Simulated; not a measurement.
# BeCAs2: a single-point run

Wanted: a converged single-point run for BeCAs2, and a check of what comes out. The structure is shown as the input types it. The cell is built on a prototype (ordering on wurtzite) and needn't be the phase found in nature.

Method: density functional or hybrid calculation with the settings of its input, plane waves.

2 further runs of the same task are left out: 2 that didn't finish.

## Step 1: The structure to begin with

It takes space group P3m1 (No. 156, trigonal). Conventional cell: a = 3.427 Å, b = 3.427 Å, c = 5.760 Å, α = 90.00°, β = 90.00°, γ = 120.00°. Around Be (site symmetry 3m) lie 4 As at 2.12 to 2.24 Å. Around C (site symmetry 3m) lie 4 As at 1.98 to 2.13 Å. As (site symmetry 3m) has 3 C at 2.13 Å and 1 Be at 2.24 Å as nearest neighbours. As (site symmetry 3m) is surrounded by 1 C at 1.98 Å and 3 Be at 2.12 Å.

Coordinates:

```
CELL_PARAMETERS angstrom
3.42722 0.00000 0.00000
-1.71361 2.96806 0.00000
0.00000 0.00000 5.76018
ATOMIC_POSITIONS crystal
Be 0.33333 0.66667 0.99108
C 0.66667 0.33333 0.51700
As 0.33333 0.66667 0.38082
As 0.66667 0.33333 0.86110
```

## Step 2: Input and run

File input.yaml:

```yaml
crystal:
  lattice:
    - [3.4272165033, 0.0, 0.0]
    - [-1.7136082517, 2.9680565561, 0.0]
    - [0.0, 0.0, 5.7601798588]
  atoms:
    - { symbol: Be, position: [0.3333333333, 0.6666666667, -0.0089219804] }
    - { symbol: C, position: [0.6666666667, 0.3333333333, 0.5170021619] }
    - { symbol: As, position: [0.3333333333, 0.6666666667, 0.3808187969] }
    - { symbol: As, position: [0.6666666667, 0.3333333333, 0.8611010216] }
kpoints:
  mp_grid: { grid: [6, 6, 4] }
hamiltonian:
  xc: r2scan
scf:
  occupations: { method: methfessel_paxton, width: 1.5 }
  n_extra_bands: 5
output:
  forces: true
  stress: true
  eigenvalues: true
```

Launch:

```bash
dft run input.yaml --threads 4 --pin off --max-ram 3686MiB --backend cpu --events-out ev --progress --plain --runs-dir out
```

**Question.** How will this run end, and is anything wrong with its input?

This run ends as converged. Convergence says nothing about whether the input makes sense.

The suspect setting: scf.occupations.width is 1.5. Occupations are smeared over electronvolts, wider than many features of the bands.

To check: set scf.occupations.width to 0.05.

Timing: two timed runs behind this (inputs of 4 atoms) needed 1.3 s of wall time each, on 4 threads (processor not recorded). The program was a development build.
